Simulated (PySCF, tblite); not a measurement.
**2,4-dimethyl-2-hexene (C8H16): geometry, infrared bands and NMR shifts**

Wanted: the infrared bands and NMR shifts of 2,4-dimethyl-2-hexene (C8H16) (`CC[C@H](C)C=C(C)C`), by calculation.

Programs: tblite 0.8.0 and PySCF 2.14.0, with density-fitted response routines of our own. Each step states its level of theory. These are calculated values for one molecule in the gas phase, unless marked as measured. Atoms are numbered from 0 throughout.

### 1 The molecule as given

24 atoms, charge 0, multiplicity 1; geometry from: force field or distance geometry start.

Bonds of the start (Å): C0–C1 1.53, C1–C2 1.54, C2–C3 1.53, C2–C4 1.50, C4–C5 1.35, C5–C6 1.51, C5–C7 1.52, C0–H8 1.09, C0–H9 1.11, C0–H10 1.08, C1–H11 1.11, C1–H12 1.09, C2–H13 1.10, C3–H14 1.10, C3–H15 1.08, C3–H16 1.09, C4–H17 1.09, C6–H18 1.10, C6–H19 1.09, C6–H20 1.09, C7–H21 1.10, C7–H22 1.10, C7–H23 1.10.

### 2 Optimising the geometry with GFN2-xTB

What the job is given:

```
{"job": {"kind": "relax", "xc": "GFN2-xTB", "basis": "xTB"}, "charge": 0, "multiplicity": 1}
C     -1.357200     1.318000     1.640300
C     -1.835900     0.015300     1.007600
C     -1.042300    -0.367400    -0.253900
C     -1.675800    -1.595000    -0.916700
C      0.403500    -0.644000     0.052700
C      1.487300     0.014800    -0.406100
C      1.480900     1.211500    -1.322500
C      2.879800    -0.418900     0.015300
H     -1.420600     2.138400     0.920500
H     -2.004900     1.574100     2.500400
H     -0.338200     1.249900     2.000400
H     -1.755400    -0.792700     1.765600
H     -2.901400     0.108800     0.782800
H     -1.153600     0.457600    -0.973700
H     -1.651200    -2.459700    -0.234600
H     -1.146500    -1.870500    -1.815800
H     -2.720600    -1.412300    -1.168700
H      0.561900    -1.495200     0.714300
H      1.990600     2.054700    -0.835700
H      2.009900     0.972900    -2.244200
H      0.475200     1.556300    -1.580400
H      2.852000    -1.291800     0.676100
H      3.391400     0.393800     0.554500
H      3.459400    -0.698900    -0.870700
```

On the command line:

```console
> OMP_NUM_THREADS=1 python probes_run.py task.json out
```

One launch serves the whole session: the jobs run in the order shown.

The program printed:

```text
step      E/eV     max force
  0    -687.72220    1.045
  1    -687.75482    0.793
  2    -687.76709    0.200
  3    -687.77523    0.281
  4    -687.78118    0.166
  5    -687.78344    0.097
  6    -687.78591    0.096
  7    -687.78731    0.105
  8    -687.78849    0.064
  9    -687.78928    0.054
 10    -687.78996    0.069
 11    -687.79048    0.074
 12    -687.79090    0.048
 13    -687.79123    0.047
 14    -687.79156    0.046
 15    -687.79190    0.048
 16    -687.79221    0.041
 17    -687.79242    0.036
 18    -687.79257    0.035
 19    -687.79273    0.030
 20    -687.79294    0.032
 21    -687.79324    0.045
 22    -687.79356    0.048
 23    -687.79385    0.036
 24    -687.79406    0.027
 25    -687.79423    0.026
 26    -687.79437    0.027
 27    -687.79451    0.025
 28    -687.79463    0.025
 29    -687.79473    0.024
 30    -687.79481    0.018
 31    -687.79488    0.021
 32    -687.79494    0.022
 33    -687.79501    0.021
 34    -687.79508    0.019
 35    -687.79514    0.014
 36    -687.79520    0.015
 37    -687.79525    0.018
 38    -687.79531    0.019
 39    -687.79536    0.016
 40    -687.79540    0.016
 41    -687.79544    0.019
 42    -687.79550    0.022
 43    -687.79557    0.026
 44    -687.79566    0.021
 45    -687.79573    0.019
 46    -687.79579    0.013
 47    -687.79584    0.017
 48    -687.79588    0.015
 49    -687.79591    0.010
 50    -687.79593    0.009
```

Relaxation path: (not every step is listed)

```
step  energy from step 0 (eV)  largest force (eV/Å)
   0                   0.0000                1.0446
   1                  -0.0326                0.7928
   2                  -0.0449                0.1999
   3                  -0.0530                0.2814
   4                  -0.0590                0.1664
   5                  -0.0612                0.0968
   6                  -0.0637                0.0956
   7                  -0.0651                0.1045
   8                  -0.0663                0.0643
  11                  -0.0683                0.0736
  14                  -0.0694                0.0457
  17                  -0.0702                0.0356
  20                  -0.0707                0.0316
  23                  -0.0716                0.0356
  26                  -0.0722                0.0275
  29                  -0.0725                0.0235
  32                  -0.0727                0.0222
  35                  -0.0729                0.0142
  38                  -0.0731                0.0193
  41                  -0.0732                0.0189
  44                  -0.0735                0.0210
  45                  -0.0735                0.0188
  46                  -0.0736                0.0135
  47                  -0.0736                0.0168
  48                  -0.0737                0.0148
  49                  -0.0737                0.0100
  50                  -0.0737                0.0088
```

Distances of close pairs at the start and the end, largest changes first:

```
  bond  before (Å)  after (Å)  change (Å)
 C4–C5       1.349      1.327      -0.022
 C0–H9       1.107      1.088      -0.019
C1–H11       1.111      1.093      -0.018
 C5–C7       1.518      1.503      -0.015
C3–H14       1.102      1.088      -0.014
C7–H22       1.101      1.090      -0.011
C6–H20       1.094      1.085      -0.009
C6–H18       1.099      1.090      -0.009
```

The end geometry stands in the next job.

### 3 Vibrational analysis with GFN2-xTB

What the job is given:

```
{"job": {"kind": "ir", "xc": "GFN2-xTB", "basis": "xTB"}, "charge": 0, "multiplicity": 1}
C     -1.325692     1.311072     1.625530
C     -1.826283     0.010395     1.009687
C     -1.059630    -0.355033    -0.269288
C     -1.669800    -1.599381    -0.919538
C      0.381543    -0.623247     0.049780
C      1.460500     0.017921    -0.381059
C      1.463239     1.200255    -1.303800
C      2.836996    -0.411974     0.041346
H     -1.457517     2.138081     0.930782
H     -1.872637     1.539018     2.537995
H     -0.267573     1.233318     1.864696
H     -1.720528    -0.799974     1.734791
H     -2.888550     0.106360     0.771978
H     -1.150095     0.478457    -0.970298
H     -1.618364    -2.446245    -0.238413
H     -1.127106    -1.855063    -1.826854
H     -2.712921    -1.426661    -1.176233
H      0.520806    -1.465862     0.717663
H      1.981908     2.035429    -0.833131
H      1.998499     0.953055    -2.220836
H      0.461668     1.522660    -1.567139
H      2.798426    -1.270983     0.705962
H      3.346636     0.403023     0.555244
H      3.434740    -0.674858    -0.831309
```

The program printed:

```text
mode    cm-1     km/mol
  1      17.8      0.14
  2      31.8      0.17
  3      82.7      0.05
  4     119.9      0.48
  5     145.7      0.31
  6     195.4      0.26
  7     210.5      0.06
  8     221.8      0.34
  9     254.6      0.12
 10     332.2      0.93
 11     388.8      0.81
 12     421.8      0.66
 13     450.7      1.09
 14     491.5      0.47
 15     514.5      0.57
 16     808.1      7.65
 17     843.4      5.24
 18     861.6      2.42
 19     887.6      1.59
 20     965.9      5.26
 21     973.7      0.62
 22     993.3      7.95
 23     998.1      2.20
 24    1034.4      9.75
 25    1071.4      9.79
 26    1079.3      9.55
 27    1082.1      4.90
 28    1118.1      0.55
 29    1145.8      6.45
 30    1184.5      2.85
 31    1217.8     11.10
 32    1251.6      3.91
 33    1283.6      2.71
 34    1308.1      1.80
 35    1346.4      0.94
 36    1366.7      7.68
 37    1403.3      5.13
 38    1408.8      0.61
 39    1412.7      4.09
 40    1414.8      3.06
 41    1477.0      0.17
 42    1485.2      0.57
 43    1489.7      6.13
 44    1493.1      0.31
 45    1494.0      5.04
 46    1502.0      1.17
 47    1502.4      3.26
 48    1504.3      1.81
 49    1508.8      1.16
 50    1751.4     10.40
 51    2955.4      9.08
 52    2963.9     63.92
 53    2976.3     40.43
 54    2992.4      0.26
 55    2995.4     66.40
 56    3005.7      2.43
 57    3012.6     84.66
 58    3024.4     33.90
 59    3026.9     21.14
 60    3028.4     37.48
 61    3030.6     57.33
 62    3034.4     75.49
 63    3036.4     36.67
 64    3039.1     28.99
 65    3045.8     78.34
 66    3068.7     33.38
```

The strongest bands and the atoms that carry them (share of the mass-weighted mode):

```
cm⁻¹  km/mol                                   atoms
2964    63.9            H12 46 %, H13 28 %, H11 15 %
2976    40.4                      H11 62 %, H12 31 %
2995    66.4  H19 29 %, H22 26 %, H23 21 %, H18 16 %
3013    84.7  H23 26 %, H18 26 %, H22 25 %, H19 18 %
3028    37.5  H14 42 %, H15 15 %, H16 14 %, H17 11 %
3031    57.3                        H9 55 %, H8 23 %
3034    75.5                      H17 56 %, H15 19 %
3046    78.3                                H21 84 %
```

### 4 NMR shieldings: PBE0/pcSseg-1

The job, as its differences from that of step 3:

```diff
@@ -1,2 +1,2 @@
-{"job": {"kind": "ir", "xc": "GFN2-xTB", "basis": "xTB"}, "charge": 0, "multiplicity": 1}
+{"job": {"kind": "nmr", "xc": "PBE0", "basis": "pcSseg-1"}, "charge": 0, "multiplicity": 1}
 C     -1.325692     1.311072     1.625530
```

Level: GIAO PBE0/pcSseg-1 NMR shielding, non-relativistic, gas phase.

The program printed:

```text
coarse grid: 18608 points
cycle   1  E = -313.9220722576  dE =  6.629e-01  |g| = 5.021e-01  |ddm| = 4.138e+00
cycle   2  E = -313.9128939569  dE =  9.178e-03  |g| = 5.468e-01  |ddm| = 1.039e+00
cycle   3  E = -313.9928476350  dE = -7.995e-02  |g| = 5.294e-02  |ddm| = 5.909e-01
cycle   4  E = -313.9931577322  dE = -3.101e-04  |g| = 3.972e-02  |ddm| = 8.827e-02
cycle   5  E = -313.9935462143  dE = -3.885e-04  |g| = 6.893e-03  |ddm| = 3.788e-02
cycle   6  E = -313.9935564533  dE = -1.024e-05  |g| = 2.121e-03  |ddm| = 7.825e-03
cycle   7  E = -313.9935574971  dE = -1.044e-06  |g| = 1.684e-04  |ddm| = 1.684e-03
final grid: 175616 points
cycle   8  E = -314.0439519289  dE = -6.238e-05  |g| = 1.010e-02  |ddm| = 4.631e-02
cycle   9  E = -314.0439466778  dE =  5.251e-06  |g| = 1.106e-02  |ddm| = 1.987e-02
cycle  10  E = -314.0439789541  dE = -3.228e-05  |g| = 4.561e-04  |ddm| = 1.071e-02
cycle  11  E = -314.0439789916  dE = -3.751e-08  |g| = 2.417e-04  |ddm| = 8.427e-04
cycle  12  E = -314.0439790046  dE = -1.297e-08  |g| = 7.704e-05  |ddm| = 2.545e-04
cycle  13  E = -314.0439790058  dE = -1.269e-09  |g| = 2.973e-05  |ddm| = 8.465e-05
cycle  14  E = -314.0439790060  dE = -2.119e-10  |g| = 2.175e-06  |ddm| = 2.665e-05
converged SCF energy = -314.0439790060

GIAO shielding tensors (ppm)
atom      isotropic    diamagn.    paramagn.     s11        s22        s33       span
  0 C      171.657     247.903     -76.247    159.918    168.599    186.454     26.535
  1 C      152.375     249.494     -97.119    140.113    146.422    170.589     30.475
  2 C      147.706     246.129     -98.423    137.117    144.878    161.124     24.007
  3 C      162.121     247.512     -85.392    144.669    155.128    186.566     41.897
  4 C       47.401     259.663    -212.261    -50.192     73.640    118.756    168.949
  5 C       47.687     261.428    -213.741    -65.353     48.617    159.799    225.152
  6 C      166.409     248.728     -82.319    150.989    163.305    184.934     33.945
  7 C      157.694     246.971     -89.277    136.789    148.159    188.134     51.345
  8 H       31.086      31.419      -0.333     27.180     29.260     36.818      9.638
  9 H       30.724      28.732       1.993     25.872     27.727     38.574     12.702
 10 H       30.600      32.434      -1.834     25.723     31.403     34.675      8.952
 11 H       30.755      32.999      -2.244     26.899     30.001     35.365      8.466
 12 H       30.256      32.047      -1.791     25.298     29.727     35.744     10.446
 13 H       29.555      35.427      -5.872     26.917     28.733     33.014      6.097
 14 H       30.848      31.331      -0.483     27.584     28.847     36.114      8.531
 15 H       30.631      30.867      -0.236     25.934     28.939     37.021     11.087
 16 H       30.582      30.458       0.124     26.312     27.984     37.450     11.138
 17 H       26.638      36.869     -10.232     23.942     25.313     30.658      6.716
 18 H       30.246      30.466      -0.219     27.096     27.715     35.928      8.832
 19 H       30.189      29.812       0.377     26.542     27.531     36.495      9.953
 20 H       29.479      33.265      -3.785     24.434     30.952     33.052      8.618
 21 H       29.952      30.933      -0.982     25.943     29.282     34.631      8.687
 22 H       29.890      29.253       0.637     26.532     27.809     35.330      8.797
 23 H       29.900      28.669       1.231     26.389     27.732     35.580      9.191
```

Run time: 39 s. Hardware: 1 thread of Arm Neoverse V1, shared host; peak memory 0.88 GiB.

Shifts follow as δ = σ(reference) − σ, with reference shieldings (ppm) from runs at the same level and on the same kind of geometry: 1H TMS 31.72, 13C TMS 186.9. The references are single molecules in the gas phase. Atoms listed in one row are averaged.

```
        atoms                           environment  σ (ppm)  δ (ppm)  δ scaled to CDCl3
           C4                             alkene CH     47.4    139.5              134.3
           C5       fully substituted alkene carbon     47.7    139.2              134.0
           C2                        allylic sp3 CH    147.7     39.2               36.4
           C1                               sp3 CH2    152.4     34.6               31.8
           C7                 allylic methyl carbon    157.7     29.2               26.6
           C3                         methyl carbon    162.1     24.8               22.3
           C6                 allylic methyl carbon    166.4     20.5               18.1
           C0                         methyl carbon    171.7     15.3               13.0
          H17              hydrogen on an alkene CH    26.64     5.08               4.89
          H13         hydrogen on an allylic sp3 CH    29.55     2.16               2.14
H21, H22, H23  hydrogen on an allylic methyl carbon    29.91     1.80               1.80
H18, H19, H20  hydrogen on an allylic methyl carbon    29.97     1.75               1.75
          H12                hydrogen on an sp3 CH2    30.26     1.46               1.48
H14, H15, H16           hydrogen on a methyl carbon    30.69     1.03               1.08
          H11                hydrogen on an sp3 CH2    30.75     0.96               1.01
  H8, H9, H10           hydrogen on a methyl carbon    30.80     0.91               0.97
```

The scaled column applies a straight-line fit of computed shieldings to shifts measured in CDCl3 (root-mean-square error 0.16 ppm for H, 1.9 ppm for C).

Charges from the same density, by scheme (e):

```
atoms  Mulliken    IAO  Hirshfeld  ESP fit
   C0     -0.25  -0.42      -0.12    -0.27
   C1     -0.21  -0.24      -0.07     0.02
   C2     -0.34  -0.10      -0.02     0.36
   C3     -0.18  -0.41      -0.12    -0.66
   C4     -0.02  -0.18      -0.05    -0.53
   C5     -0.42   0.02       0.01     0.43
   C6     -0.16  -0.42      -0.12    -0.56
   C7     -0.16  -0.42      -0.12    -0.61
```

Mayer bond orders: C0–C1 1.06, C1–C2 1.01, C2–C3 1.04, C2–C4 0.99, C4–C5 1.87, C5–C6 1.07, C5–C7 1.07.

### 5 What came out

| quantity | value |
| --- | --- |
| strongest single infrared mode (GFN2-xTB) | 3013 cm⁻¹, 85 km/mol |
| zero-point energy (GFN2-xTB) | 136.9 kcal/mol |
| 13C shifts against TMS (PBE0/pcSseg-1) | 139.5, 139.2, 39.2, 34.6, 29.2, 24.8, 20.5, 15.3 ppm |
| 1H shifts against TMS (PBE0/pcSseg-1) | 5.08, 2.16, 1.80, 1.75, 1.46, 1.03, 0.96, 0.91 ppm |

In words: Over 50 steps the energy fell by 0.074 eV; of the bonded pairs, C4–C5 changed most, 1.349 to 1.327 Å. All 66 modes are real, so the xTB geometry is a minimum. The strongest single mode, at 3013 cm⁻¹, is spread over several atoms, H23, H18, H22, H19 among them. GFN2-xTB is a fitted tight-binding method: band positions and strengths are rough. Its intensities can rank the bands wrongly. The most deshielded hydrogen is H17 (hydrogen on an alkene CH), at 5.08 ppm: olefinic region. At PBE0/pcSseg-1: The widest tensor belongs to C5: span 225 ppm, with a paramagnetic part of -214 ppm.
